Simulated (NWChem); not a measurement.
# Ionisation of bromotrifluoromethane (CBrF3)

```xyz
5

F      1.2957    -0.5533     1.0725
C      0.8140     0.0419     0.0000
F      1.2957    -0.5533    -1.0725
F      1.2001     1.3019     0.0000
Br    -1.1145    -0.0574     0.0000
```
Charge 0, spin multiplicity 1.

Program: NWChem. The geometry was optimised at PBE0/def2-SVP, a minimum by its harmonic frequencies.

Basis set: def2-TZVP. −ε marks an orbital energy of the parent.

The Hamiltonian is non-relativistic. B3LYP has NWChem's definition, with VWN1-RPA local correlation.

Q: Order these methods by the first vertical ionisation energy they give, lowest first: −ε(HOMO) of B3LYP, −ε(HOMO) of PBE0, −ε(HOMO) of BP86, −ε(HOMO) of PBE, −ε(HOMO) of HF.

A: −ε(HOMO) of PBE (7.73 eV), −ε(HOMO) of BP86 (7.84 eV), −ε(HOMO) of B3LYP (8.90 eV), −ε(HOMO) of PBE0 (9.16 eV), −ε(HOMO) of HF (12.41 eV)
